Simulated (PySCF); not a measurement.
# CH4Te (methanetellurol(7ci,8ci,9ci)): a chain of runs

Wanted: a geometry optimisation (B1B95-D3(BJ)/BFD-VDZ), then vibrational wavenumbers of CH4Te (methanetellurol(7ci,8ci,9ci)). Input form: a Python script.

Program for the calculation: PySCF 2.14.0.

## Step 1: The system as given

CH4Te: 6 atoms, total charge 0, spin state singlet. SMILES: `C[TeH]`. Geometry: a rough force-field guess. The run starts from this shape.

Bond lengths: C1–Te2 2.120 Å, C1–H3 1.202 Å, C1–H4 1.052 Å, C1–H5 1.094 Å, Te2–H6 1.754 Å. Angles: C1–Te2–H6 90.9°, Te2–C1–H3 108.3°, Te2–C1–H4 111.4°, Te2–C1–H5 112.9°, H3–C1–H4 107.7°, H3–C1–H5 107.0°, H4–C1–H5 109.3°.

## Step 2: A geometry optimisation at B1B95-D3(BJ)/BFD-VDZ (core potential) (run 1)

Input file geometry.xyz:

```xyz
6
CH4Te
C     -0.196100    -0.355500    -0.456300
Te     0.299400    -0.162400     1.596300
H     -1.004800     0.490700    -0.731000
H     -0.631400    -1.291100    -0.660500
H      0.662400    -0.204200    -1.117400
H      0.912400     1.458500     1.322800
```

Input file job.py:

```python
# C[TeH]
from pyscf import gto, dft
from pyscf.geomopt.geometric_solver import kernel as optimise

molecule = gto.Mole()
molecule.atom = 'geometry.xyz'
molecule.ecp = {'C': 'bfd', 'Te': 'bfd', 'H': 'bfd'}
molecule.max_memory = 1860
molecule.spin = 0
molecule.charge = 0
molecule.basis = 'bfd-vdz'
molecule.verbose = 3
molecule.build()

calc0 = dft.RKS(molecule, xc='b1b95')
calc0.disp = 'd3bj'
converged, mol_eq = optimise(calc0, maxsteps=100, convergence_set='GAU_TIGHT')
print('converged:', converged)
print(mol_eq.tostring())

calc0.reset(mol_eq)
molecule = mol_eq
calc0.kernel()
e_tot = calc0.e_tot
print('E = %.10f Eh' % e_tot)
```

Command:

```sh
OMP_NUM_THREADS=1 python job.py
```

Standard output:

```text
convergence_set           GAU_TIGHT
maxiter                   100
----------------------------------------------------------
Custom engine selected.
Bonds will be generated from interatomic distances less than 1.20 times sum of covalent radii
18 internal coordinates being used (instead of 18 Cartesians)
Internal coordinate system (atoms numbered from 1):
Distance 1-2
Distance 1-3
Distance 1-4
Distance 1-5
Distance 2-6
Angle 2-1-3
Angle 2-1-4
Angle 2-1-5
Angle 3-1-4
Angle 3-1-5
Angle 4-1-5
Angle 1-2-6
Dihedral 3-1-2-6
Dihedral 4-1-2-6
Dihedral 5-1-2-6
Translation-X 1-6
Translation-Y 1-6
Translation-Z 1-6
Rotation-A 1-6
Rotation-B 1-6
Rotation-C 1-6
> ===== Optimization Info: ====
> Job type: Energy minimization
> Maximum number of optimization cycles: 100
> Initial / maximum trust radius (Angstrom): 0.100 / 0.300
> Convergence Criteria:
> Will converge when all 5 criteria are reached:
>  |Delta-E| < 1.00e-06
>  RMS-Grad  < 1.00e-05
>  Max-Grad  < 1.50e-05
>  RMS-Disp  < 4.00e-05
>  Max-Disp  < 6.00e-05
> === End Optimization Info ===

Geometry optimization cycle 1
Cartesian coordinates (Angstrom)
 Atom        New coordinates             dX        dY        dZ
   C  -0.196100  -0.355500  -0.456300    0.000000  0.000000  0.000000
  Te   0.299400  -0.162400   1.596300    0.000000  0.000000  0.000000
   H  -1.004800   0.490700  -0.731000    0.000000  0.000000  0.000000
   H  -0.631400  -1.291100  -0.660500    0.000000  0.000000  0.000000
   H   0.662400  -0.204200  -1.117400    0.000000  0.000000  0.000000
   H   0.912400   1.458500   1.322800    0.000000  0.000000 -0.000000

WARN: Mole.unit (angstrom) is changed to Bohr

converged SCF energy = -16.0949707217361
--------------- RKS_Scanner gradients ---------------
         x                y                z
0 C     0.0274198571    -0.0660199512     0.0241235264
1 Te    -0.0101546342    -0.0178492803    -0.0022154141
2 H    -0.0353063795     0.0388881341    -0.0123495676
3 H     0.0110090972     0.0252253590     0.0007087846
4 H     0.0002029611     0.0013823230    -0.0056959298
5 H     0.0068287990     0.0183750455    -0.0045721489
----------------------------------------------
cycle 1: E = -16.0949707217  dE = -16.095  norm(grad) = 0.101133
Step    0 : Gradient = 4.129e-02/7.545e-02 (rms/max) Energy = -16.0949707217
Hessian Eigenvalues: 2.30000e-02 5.00000e-02 5.00000e-02 ... 2.44986e-01 3.43476e-01 3.96122e-01

Geometry optimization cycle 2
Cartesian coordinates (Angstrom)
 Atom        New coordinates             dX        dY        dZ
   C  -0.216907  -0.314538  -0.485149   -0.020807  0.040962 -0.028849
  Te   0.326842  -0.107837   1.589390    0.027442  0.054563 -0.006910
   H  -0.959907   0.432787  -0.746643    0.044893 -0.057913 -0.015643
   H  -0.656166  -1.298481  -0.636800   -0.024766 -0.007381  0.023700
   H   0.649390  -0.188434  -1.131558   -0.013010  0.015766 -0.014158
   H   0.898668   1.412399   1.364708   -0.013732 -0.046101  0.041908
converged SCF energy = -16.104172538981
--------------- RKS_Scanner gradients ---------------
         x                y                z
0 C     0.0013582807    -0.0033325338     0.0044955921
1 Te     0.0052323772     0.0143072392     0.0002758677
2 H     0.0019238445    -0.0017318405    -0.0018869391
3 H    -0.0019048155     0.0014682701    -0.0026211312
4 H    -0.0018269887     0.0022837248    -0.0022656313
5 H    -0.0047834085    -0.0129943297     0.0020005226
----------------------------------------------
cycle 2: E = -16.104172539  dE = -0.00920182  norm(grad) = 0.0223081
Step    1 : Displace = 5.516e-02/7.492e-02 (rms/max) Trust = 1.000e-01 (=) Grad = 9.107e-03/1.524e-02 (rms/max) E (change) = -16.1041725390 (-9.202e-03) Quality = 0.941
Hessian Eigenvalues: 2.29949e-02 5.00000e-02 5.00000e-02 ... 2.47051e-01 3.43350e-01 3.91867e-01

Geometry optimization cycle 3
Cartesian coordinates (Angstrom)
 Atom        New coordinates             dX        dY        dZ
   C  -0.224888  -0.308996  -0.494721   -0.007981  0.005541 -0.009572
  Te   0.317610  -0.135259   1.575895   -0.009232 -0.027421 -0.013495
   H  -0.966211   0.436155  -0.743017   -0.006304  0.003368  0.003627
   H  -0.652610  -1.303771  -0.630916    0.003556 -0.005290  0.005884
   H   0.656427  -0.195424  -1.121703    0.007037 -0.006990  0.009854
   H   0.911632   1.443154   1.368507    0.012964  0.030755  0.003799
converged SCF energy = -16.1048682597463
--------------- RKS_Scanner gradients ---------------
         x                y                z
0 C    -0.0017075243     0.0037156956     0.0019506029
1 Te    -0.0021634060    -0.0049411740    -0.0000318057
2 H     0.0037085755    -0.0035547969     0.0004551015
3 H    -0.0014232570    -0.0012587084    -0.0009327236
4 H    -0.0003259957     0.0009470775    -0.0005983830
5 H     0.0019112751     0.0050929881    -0.0008438100
----------------------------------------------
cycle 3: E = -16.1048682597  dE = -0.000695721  norm(grad) = 0.0106003
Step    2 : Displace = 2.109e-02/3.332e-02 (rms/max) Trust = 1.414e-01 (+) Grad = 4.328e-03/5.505e-03 (rms/max) E (change) = -16.1048682597 (-6.957e-04) Quality = 0.683
Hessian Eigenvalues: 2.29852e-02 5.00000e-02 5.00000e-02 ... 2.37743e-01 3.43387e-01 3.92471e-01

Geometry optimization cycle 4
Cartesian coordinates (Angstrom)
 Atom        New coordinates             dX        dY        dZ
   C  -0.224785  -0.306494  -0.497994    0.000103  0.002503 -0.003273
  Te   0.320947  -0.131352   1.573502    0.003337  0.003907 -0.002393
   H  -0.975902   0.444113  -0.746759   -0.009690  0.007958 -0.003742
   H  -0.645642  -1.303106  -0.622735    0.006968  0.000666  0.008181
   H   0.659333  -0.200620  -1.122089    0.002907 -0.005196 -0.000386
   H   0.908028   1.433261   1.370181   -0.003604 -0.009893  0.001674
converged SCF energy = -16.1050242852574
--------------- RKS_Scanner gradients ---------------
         x                y                z
0 C     0.0017636852    -0.0014513268     0.0016019554
1 Te    -0.0004496316    -0.0007680548    -0.0003972287
2 H    -0.0015762877     0.0016703035    -0.0005578099
3 H    -0.0001132950    -0.0002428617    -0.0002331228
4 H     0.0001202843     0.0000747870    -0.0001793775
5 H     0.0002548694     0.0007180714    -0.0002355232
----------------------------------------------
cycle 4: E = -16.1050242853  dE = -0.000156026  norm(grad) = 0.00389015
Step    3 : Displace = 8.995e-03/1.306e-02 (rms/max) Trust = 1.414e-01 (=) Grad = 1.588e-03/2.790e-03 (rms/max) E (change) = -16.1050242853 (-1.560e-04) Quality = 0.959
Hessian Eigenvalues: 2.29722e-02 5.00000e-02 5.00000e-02 ... 3.25268e-01 3.43589e-01 3.89144e-01

Geometry optimization cycle 5
Cartesian coordinates (Angstrom)
 Atom        New coordinates             dX        dY        dZ
   C  -0.225922  -0.305145  -0.500502   -0.001137  0.001349 -0.002508
  Te   0.322208  -0.129271   1.573299    0.001262  0.002081 -0.000203
   H  -0.975024   0.441654  -0.748236    0.000877 -0.002459 -0.001476
   H  -0.645666  -1.302274  -0.620632   -0.000024  0.000832  0.002103
   H   0.658359  -0.201635  -1.124178   -0.000974 -0.001015 -0.002089
   H   0.908050   1.432412   1.374429    0.000021 -0.000849  0.004248
converged SCF energy = -16.1050373189009
--------------- RKS_Scanner gradients ---------------
         x                y                z
0 C    -0.0003348952     0.0002850211    -0.0000256033
1 Te     0.0001665837     0.0003801316     0.0000542715
2 H     0.0002625403    -0.0003004842     0.0000547463
3 H     0.0000289092     0.0000307315    -0.0000921967
4 H     0.0000005395    -0.0000347619    -0.0000288310
5 H    -0.0001240347    -0.0003598200     0.0000364872
----------------------------------------------
cycle 5: E = -16.1050373189  dE = -1.30336e-05  norm(grad) = 0.000830641
Step    4 : Displace = 3.016e-03/4.314e-03 (rms/max) Trust = 2.000e-01 (+) Grad = 3.391e-04/4.405e-04 (rms/max) E (change) = -16.1050373189 (-1.303e-05) Quality = 0.819
Hessian Eigenvalues: 2.29187e-02 4.99995e-02 5.00000e-02 ... 3.42733e-01 3.51471e-01 3.89129e-01

Geometry optimization cycle 6
Cartesian coordinates (Angstrom)
 Atom        New coordinates             dX        dY        dZ
   C  -0.225763  -0.305355  -0.500657    0.000159 -0.000211 -0.000155
  Te   0.322135  -0.129893   1.572973   -0.000074 -0.000623 -0.000326
   H  -0.975125   0.442078  -0.748197   -0.000101  0.000424  0.000038
   H  -0.645826  -1.302466  -0.620312   -0.000160 -0.000192  0.000320
   H   0.658524  -0.201780  -1.124267    0.000164 -0.000145 -0.000088
   H   0.908080   1.433114   1.374700    0.000030  0.000701  0.000272
converged SCF energy = -16.1050381314755
--------------- RKS_Scanner gradients ---------------
         x                y                z
0 C    -0.0000323520     0.0000338297     0.0000383611
1 Te     0.0000024944     0.0000172507     0.0000085242
2 H     0.0000051384    -0.0000158891    -0.0000030531
3 H     0.0000111167    -0.0000145683    -0.0000353324
4 H     0.0000059802    -0.0000089477    -0.0000034355
5 H     0.0000072788    -0.0000108512    -0.0000061889
----------------------------------------------
cycle 6: E = -16.1050381315  dE = -8.12575e-07  norm(grad) = 7.90455e-05
Step    5 : Displace = 5.115e-04/7.613e-04 (rms/max) Trust = 2.828e-01 (+) Grad = 3.227e-05/6.052e-05 (rms/max) E (change) = -16.1050381315 (-8.126e-07) Quality = 1.067
Hessian Eigenvalues: 2.23237e-02 4.99924e-02 5.00000e-02 ... 3.41965e-01 3.50785e-01 3.90421e-01

Geometry optimization cycle 7
Cartesian coordinates (Angstrom)
 Atom        New coordinates             dX        dY        dZ
   C  -0.225655  -0.305382  -0.500773    0.000108 -0.000026 -0.000117
  Te   0.322333  -0.130066   1.572825    0.000198 -0.000173 -0.000148
   H  -0.974937   0.442224  -0.748159    0.000188  0.000146  0.000038
   H  -0.646010  -1.302398  -0.620028   -0.000184  0.000068  0.000284
   H   0.658559  -0.201976  -1.124491    0.000035 -0.000196 -0.000225
   H   0.907759   1.433237   1.374947   -0.000320  0.000123  0.000246
converged SCF energy = -16.1050381718724
--------------- RKS_Scanner gradients ---------------
         x                y                z
0 C    -0.0000074339     0.0000049106     0.0000116414
1 Te    -0.0000110958    -0.0000031208    -0.0000016225
2 H    -0.0000081787     0.0000016501    -0.0000007951
3 H     0.0000088293    -0.0000080374    -0.0000059848
4 H     0.0000052206     0.0000023784     0.0000014936
5 H     0.0000123170     0.0000030364    -0.0000058647
----------------------------------------------
cycle 7: E = -16.1050381719  dE = -4.03968e-08  norm(grad) = 2.88006e-05
Step    6 : Displace = 3.053e-04/4.160e-04 (rms/max) Trust = 3.000e-01 (+) Grad = 1.176e-05/1.466e-05 (rms/max) E (change) = -16.1050381719 (-4.040e-08) Quality = 1.444
Hessian Eigenvalues: 9.05356e-03 4.98814e-02 5.00000e-02 ... 3.42201e-01 3.69114e-01 3.89546e-01

Geometry optimization cycle 8
Cartesian coordinates (Angstrom)
 Atom        New coordinates             dX        dY        dZ
   C  -0.225452  -0.305456  -0.500909    0.000203 -0.000074 -0.000136
  Te   0.322886  -0.130377   1.572654    0.000553 -0.000310 -0.000171
   H  -0.974469   0.442517  -0.748052    0.000468  0.000293  0.000108
   H  -0.646455  -1.302227  -0.619710   -0.000445  0.000171  0.000317
   H   0.658589  -0.202478  -1.124907    0.000030 -0.000502 -0.000416
   H   0.907008   1.433521   1.375436   -0.000751  0.000284  0.000490
converged SCF energy = -16.1050382130007
--------------- RKS_Scanner gradients ---------------
         x                y                z
0 C     0.0000166746    -0.0000256598    -0.0000259374
1 Te    -0.0000169813    -0.0000109169     0.0000019804
2 H    -0.0000145413     0.0000102311     0.0000000192
3 H     0.0000044419     0.0000045145     0.0000190766
4 H    -0.0000040455     0.0000135090     0.0000048454
5 H     0.0000141089     0.0000091225    -0.0000011312
----------------------------------------------
cycle 8: E = -16.105038213  dE = -4.11283e-08  norm(grad) = 5.69801e-05
Step    7 : Displace = 6.361e-04/9.292e-04 (rms/max) Trust = 3.000e-01 (=) Grad = 2.326e-05/4.012e-05 (rms/max) E (change) = -16.1050382130 (-4.113e-08) Quality = 1.365
Hessian Eigenvalues: 3.57161e-03 4.98537e-02 5.00000e-02 ... 3.44304e-01 3.74038e-01 3.96596e-01

Geometry optimization cycle 9
Cartesian coordinates (Angstrom)
 Atom        New coordinates             dX        dY        dZ
   C  -0.225179  -0.305549  -0.500973    0.000273 -0.000093 -0.000064
  Te   0.323780  -0.130871   1.572441    0.000894 -0.000494 -0.000213
   H  -0.973720   0.443002  -0.747789    0.000749  0.000485  0.000262
   H  -0.647124  -1.301950  -0.619445   -0.000669  0.000277  0.000265
   H   0.658662  -0.203257  -1.125351    0.000073 -0.000779 -0.000444
   H   0.905784   1.433898   1.375946   -0.001224  0.000377  0.000510
converged SCF energy = -16.1050382558167
--------------- RKS_Scanner gradients ---------------
         x                y                z
0 C     0.0000265415    -0.0000336504    -0.0000397059
1 Te    -0.0000197313    -0.0000122655    -0.0000065456
2 H    -0.0000095292     0.0000072641     0.0000035054
3 H     0.0000010465     0.0000131520     0.0000334521
4 H    -0.0000096757     0.0000183556     0.0000067801
5 H     0.0000109972     0.0000079215     0.0000013469
----------------------------------------------
cycle 9: E = -16.1050382558  dE = -4.2816e-08  norm(grad) = 7.8147e-05
Step    8 : Displace = 9.384e-04/1.379e-03 (rms/max) Trust = 3.000e-01 (=) Grad = 3.190e-05/5.842e-05 (rms/max) E (change) = -16.1050382558 (-4.282e-08) Quality = 1.435
Hessian Eigenvalues: 1.75027e-03 4.98387e-02 5.00000e-02 ... 3.44828e-01 3.65825e-01 3.96709e-01

Geometry optimization cycle 10
Cartesian coordinates (Angstrom)
 Atom        New coordinates             dX        dY        dZ
   C  -0.224833  -0.305686  -0.500971    0.000346 -0.000137  0.000002
  Te   0.325143  -0.131589   1.572247    0.001363 -0.000718 -0.000194
   H  -0.972645   0.443733  -0.747382    0.001074  0.000731  0.000408
   H  -0.648089  -1.301561  -0.619298   -0.000964  0.000389  0.000147
   H   0.658775  -0.204410  -1.125861    0.000113 -0.001154 -0.000510
   H   0.904004   1.434431   1.376598   -0.001779  0.000533  0.000652
converged SCF energy = -16.1050382993408
--------------- RKS_Scanner gradients ---------------
         x                y                z
0 C     0.0000255826    -0.0000274657    -0.0000318577
1 Te    -0.0000110908    -0.0000071208     0.0000005420
2 H    -0.0000087777     0.0000069843     0.0000002186
3 H    -0.0000039779     0.0000097762     0.0000268596
4 H    -0.0000069510     0.0000138946    -0.0000000481
5 H     0.0000048482     0.0000046766     0.0000030945
----------------------------------------------
cycle 10: E = -16.1050382993  dE = -4.35241e-08  norm(grad) = 6.20709e-05
Step    9 : Displace = 1.343e-03/1.981e-03 (rms/max) Trust = 3.000e-01 (=) Grad = 2.534e-05/4.923e-05 (rms/max) E (change) = -16.1050382993 (-4.352e-08) Quality = 1.219
Hessian Eigenvalues: 1.57555e-03 4.98181e-02 5.00000e-02 ... 3.43334e-01 3.61690e-01 3.92492e-01

Geometry optimization cycle 11
Cartesian coordinates (Angstrom)
 Atom        New coordinates             dX        dY        dZ
   C  -0.224729  -0.305732  -0.500887    0.000104 -0.000046  0.000083
  Te   0.325696  -0.131907   1.572203    0.000553 -0.000319 -0.000044
   H  -0.972206   0.444049  -0.747151    0.000439  0.000316  0.000231
   H  -0.648449  -1.301405  -0.619387   -0.000360  0.000156 -0.000089
   H   0.658842  -0.204855  -1.125908    0.000067 -0.000445 -0.000047
   H   0.903284   1.434584   1.376735   -0.000720  0.000153  0.000137
converged SCF energy = -16.105038314024
--------------- RKS_Scanner gradients ---------------
         x                y                z
0 C     0.0000110144    -0.0000046199    -0.0000060357
1 Te    -0.0000032360    -0.0000001814    -0.0000026619
2 H    -0.0000033424     0.0000023915    -0.0000005411
3 H    -0.0000040477    -0.0000006580     0.0000096466
4 H    -0.0000005453     0.0000047330    -0.0000027246
5 H    -0.0000002186    -0.0000009302     0.0000011190
----------------------------------------------
cycle 11: E = -16.105038314  dE = -1.46832e-08  norm(grad) = 1.88686e-05
Step   10 : Displace = 5.252e-04/7.743e-04 (rms/max) Trust = 3.000e-01 (=) Grad = 7.703e-06/1.338e-05 (rms/max) E (change) = -16.1050383140 (-1.468e-08) Quality = 1.229
Hessian Eigenvalues: 1.77059e-03 4.91950e-02 4.99996e-02 ... 3.44316e-01 3.58949e-01 3.95340e-01

Geometry optimization cycle 12
Cartesian coordinates (Angstrom)
 Atom        New coordinates             dX        dY        dZ
   C  -0.224746  -0.305738  -0.500840   -0.000017 -0.000006  0.000047
  Te   0.325721  -0.131950   1.572245    0.000025 -0.000043  0.000042
   H  -0.972187   0.444068  -0.747105    0.000020  0.000019  0.000046
   H  -0.648445  -1.301400  -0.619487    0.000004  0.000004 -0.000100
   H   0.658855  -0.204864  -1.125815    0.000012 -0.000009  0.000093
   H   0.903273   1.434552   1.376715   -0.000011 -0.000032 -0.000020
converged SCF energy = -16.1050383161059
--------------- RKS_Scanner gradients ---------------
         x                y                z
0 C     0.0000010970    -0.0000007085    -0.0000042101
1 Te    -0.0000015333    -0.0000007311    -0.0000033043
2 H     0.0000033230    -0.0000038610     0.0000012583
3 H     0.0000017993     0.0000050273     0.0000016620
4 H    -0.0000055926    -0.0000007810     0.0000035475
5 H     0.0000005296     0.0000017908    -0.0000001490
----------------------------------------------
cycle 12: E = -16.1050383161  dE = -2.08187e-09  norm(grad) = 1.18331e-05
Step   11 : Displace = 6.240e-05/9.336e-05 (rms/max) Trust = 3.000e-01 (=) Grad = 4.831e-06/6.669e-06 (rms/max) E (change) = -16.1050383161 (-2.082e-09) Quality = 1.128
Hessian Eigenvalues: 1.76862e-03 4.10290e-02 4.99996e-02 ... 3.47520e-01 3.73787e-01 4.40286e-01

Geometry optimization cycle 13
Cartesian coordinates (Angstrom)
 Atom        New coordinates             dX        dY        dZ
   C  -0.224744  -0.305740  -0.500817    0.000001 -0.000003  0.000023
  Te   0.325737  -0.132000   1.572283    0.000016 -0.000049  0.000038
   H  -0.972173   0.444091  -0.747075    0.000014  0.000023  0.000030
   H  -0.648450  -1.301401  -0.619526   -0.000005 -0.000001 -0.000039
   H   0.658875  -0.204860  -1.125783    0.000020  0.000004  0.000032
   H   0.903263   1.434508   1.376745   -0.000011 -0.000044  0.000030
converged SCF energy = -16.1050383168047
--------------- RKS_Scanner gradients ---------------
         x                y                z
0 C    -0.0000013210     0.0000015343     0.0000037873
1 Te     0.0000016616     0.0000012334     0.0000031249
2 H    -0.0000023412     0.0000018918    -0.0000019006
3 H    -0.0000010392    -0.0000031413    -0.0000023327
4 H     0.0000031525    -0.0000008509    -0.0000030638
5 H    -0.0000004899     0.0000000705    -0.0000008091
----------------------------------------------
cycle 13: E = -16.1050383168  dE = -6.98869e-10  norm(grad) = 9.08299e-06
Step   12 : Displace = 2.310e-05/2.980e-05 (rms/max) Trust = 3.000e-01 (=) Grad = 3.708e-06/4.478e-06 (rms/max) E (change) = -16.1050383168 (-6.989e-10) Quality = 1.914
Hessian Eigenvalues: 1.76862e-03 4.10290e-02 4.99996e-02 ... 3.47520e-01 3.73787e-01 4.40286e-01
Converged! =D

converged: True
C          -0.22474435       -0.30574043       -0.50081665
Te          0.32573734       -0.13199981        1.57228301
H          -0.97217300        0.44409115       -0.74707458
H          -0.64845008       -1.30140142       -0.61952630
H           0.65887503       -0.20486045       -1.12578336
H           0.90326264        1.43450845        1.37674490
converged SCF energy = -16.1050383167961
E = -16.1050383168 Eh
```

It took 6.4 min on 1 thread of Arm Neoverse V2, shared host; peak memory 0.51 GiB.

The path in brief:

```tsv
step	energy from the first frame kept (eV)	largest force (eV/Å)
0	0.0000	3.8797
1	-0.2504	0.7835
2	-0.2693	0.2831
3	-0.2736	0.1435
4	-0.2739	0.0227
5	-0.2739	0.0031
6	-0.2739	0.0008
7	-0.2740	0.0021
8	-0.2740	0.0030
9	-0.2740	0.0025
10	-0.2740	0.0007
11	-0.2740	0.0003
12	-0.2740	0.0002
```

After the run. Bond lengths: C1–Te2 2.152 Å, C1–H3 1.087 Å, C1–H4 1.089 Å, C1–H5 1.087 Å, Te2–H6 1.681 Å. Angles: C1–Te2–H6 92.9°, Te2–C1–H3 109.8°, Te2–C1–H4 106.2°, Te2–C1–H5 109.8°, H3–C1–H4 109.8°, H3–C1–H5 111.4°, H4–C1–H5 109.8°.

## Step 3: Vibrational wavenumbers at B1B95-D3(BJ)/BFD-VDZ (core potential) (run 2)

Input file geometry.xyz:

```xyz
6
CH4Te
C     -0.494899    -0.165530    -1.847798
Te     0.055582     0.008210     0.225302
H     -1.242325     0.584299    -2.094057
H     -0.918605    -1.161191    -1.966507
H      0.388723    -0.064652    -2.472765
H      0.633108     1.574718     0.029764
```

Input file input.py:

```python
# C[TeH]
from pyscf import gto, dft, symm
from pyscf.hessian import thermo

mol = gto.M(
    atom='geometry.xyz',
    charge=0,
    verbose=3,
    max_memory=1860,
    basis='bfd-vdz',
    ecp={'C': 'bfd', 'Te': 'bfd', 'H': 'bfd'},
)

ks = dft.RKS(mol)
ks.xc = 'b1b95'
ks.disp = 'd3bj'
ks.kernel()

e_tot = ks.e_tot
print(f'total energy: {e_tot:.8f} hartree')
hess = ks.Hessian().kernel()
modes = thermo.harmonic_analysis(mol, hess)
thermo.dump_normal_mode(mol, modes)
symm.geom.TOLERANCE = 1e-3  # for the symmetry number
th = thermo.thermo(ks, modes['freq_au'], 200, 101325)
thermo.dump_thermo(mol, th)
```

Command:

```sh
OMP_NUM_THREADS=1 python input.py
```

Standard output:

```text
converged SCF energy = -16.1050383167918
total energy: -16.10503832 hartree
```

Wall time 66 s (1 thread of Arm Neoverse V2, shared host).

Time ran out before the run finished.

[end of part 1 of 2]
